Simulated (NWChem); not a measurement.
System meant: norbornene (C7H10); SMILES C1=C[C@H]2CC[C@@H]1C2

NWChem input:

```
start job
memory heap 200 mb stack 900 mb global 1100 mb
geometry units angstroms noautoz
  C     -0.506578    -1.281164    -0.676218
  C     -0.506578    -1.281164     0.676218
  C      0.328622    -0.092273     1.128621
  C     -0.514154     1.183749     0.778800
  C     -0.514154     1.183749    -0.778800
  C      0.328622    -0.092273    -1.128621
  C      1.385596    -0.048348     0.000000
  H     -1.098286    -1.924925    -1.343317
  H     -1.098286    -1.924925     1.343317
  H      0.699356    -0.119997     2.170643
  H     -1.530473     1.136639     1.216149
  H     -0.021207     2.091577     1.182675
  H     -1.530473     1.136639    -1.216149
  H     -0.021207     2.091577    -1.182675
  H      0.699356    -0.119997    -2.170643
  H      2.050010    -0.934953     0.000000
  H      1.996099     0.879250     0.000000
end
basis spherical
  C library def2-svp
  H library def2-svp
end
dft
  xc xpbe96 cpbe96
  iterations 4
  mulliken
end
task dft energy
```

End of the output:

```
    Atom       Charge   Shell Charges
 -----------   ------   -------------------------------------------------------
    1 C    6     6.04   1.97  0.62  0.31  1.89  1.17  0.08
    2 C    6     6.04   1.97  0.62  0.31  1.89  1.17  0.08
    3 C    6     6.04   1.96  0.60  0.30  1.93  1.15  0.10
    4 C    6     6.03   1.96  0.60  0.30  1.90  1.19  0.08
    5 C    6     6.03   1.96  0.60  0.30  1.90  1.19  0.08
    6 C    6     6.04   1.96  0.60  0.30  1.93  1.15  0.10
    7 C    6     6.02   1.96  0.61  0.30  1.90  1.17  0.09
    8 H    1     0.98   0.63  0.28  0.07
    9 H    1     0.98   0.63  0.28  0.07
   10 H    1     0.98   0.64  0.27  0.07
   11 H    1     0.98   0.64  0.27  0.07
   12 H    1     0.97   0.64  0.27  0.07
   13 H    1     0.98   0.64  0.27  0.07
   14 H    1     0.97   0.64  0.27  0.07
   15 H    1     0.98   0.64  0.27  0.07
   16 H    1     0.97   0.64  0.27  0.07
   17 H    1     0.98   0.64  0.28  0.06

 center of mass
 --------------
 x =  -0.00256937 y =   0.04702010 z =  -0.00000000

 moments of inertia (a.u.)
 ------------------
         602.760792293860          -0.000000000000          -0.000000000000
          -0.000000000000         462.665605664487           0.000000000000
          -0.000000000000           0.000000000000         529.502997116251

     Multipole analysis of the density
     ---------------------------------

     L   x y z        total         alpha         beta         nuclear
     -   - - -        -----         -----         ----         -------
     0   0 0 0     -0.000000    -26.000000    -26.000000     52.000000

     1   1 0 0     -0.017825     -0.008913     -0.008913     -0.000000
     1   0 1 0     -0.133616     -0.066808     -0.066808     -0.000000
     1   0 0 1     -0.000000     -0.000000     -0.000000     -0.000000

     2   2 0 0    -32.591636    -79.380306    -79.380306    126.168976
     2   1 1 0     -0.926609     -0.151743     -0.151743     -0.623123
     2   1 0 1     -0.000000     -0.000000     -0.000000      0.000000
     2   0 2 0    -32.893061   -118.302829   -118.302829    203.712597
     2   0 1 1     -0.000000     -0.000000     -0.000000      0.000000
     2   0 0 2    -31.671023    -99.467851    -99.467851    167.264679

 ------------------------------------------------------------------------
 dft energy failed                                                                                  0
 ------------------------------------------------------------------------
 ------------------------------------------------------------------------
  current input line :
    31: task dft energy
 ------------------------------------------------------------------------
 ------------------------------------------------------------------------
 This type of error is most commonly associated with calculations not reaching convergence criteria
 ------------------------------------------------------------------------
 For more information see the NWChem manual at https://nwchemgit.github.io

0:dft energy failed:Received an Error in Communication
```

**Question.** Find the fault in this run and fix the input.

**Answer.** The run did not converge; its last values are not results. Cause: the SCF was allowed too few iterations. This input runs:
```
start job
memory heap 200 mb stack 900 mb global 1100 mb
geometry units angstroms noautoz
  C     -0.506578    -1.281164    -0.676218
  C     -0.506578    -1.281164     0.676218
  C      0.328622    -0.092273     1.128621
  C     -0.514154     1.183749     0.778800
  C     -0.514154     1.183749    -0.778800
  C      0.328622    -0.092273    -1.128621
  C      1.385596    -0.048348     0.000000
  H     -1.098286    -1.924925    -1.343317
  H     -1.098286    -1.924925     1.343317
  H      0.699356    -0.119997     2.170643
  H     -1.530473     1.136639     1.216149
  H     -0.021207     2.091577     1.182675
  H     -1.530473     1.136639    -1.216149
  H     -0.021207     2.091577    -1.182675
  H      0.699356    -0.119997    -2.170643
  H      2.050010    -0.934953     0.000000
  H      1.996099     0.879250     0.000000
end
basis spherical
  C library def2-svp
  H library def2-svp
end
dft
  xc xpbe96 cpbe96
  iterations 150
  mulliken
end
task dft energy
```
It converges to -272.16210 Ha (PBE/def2-SVP).
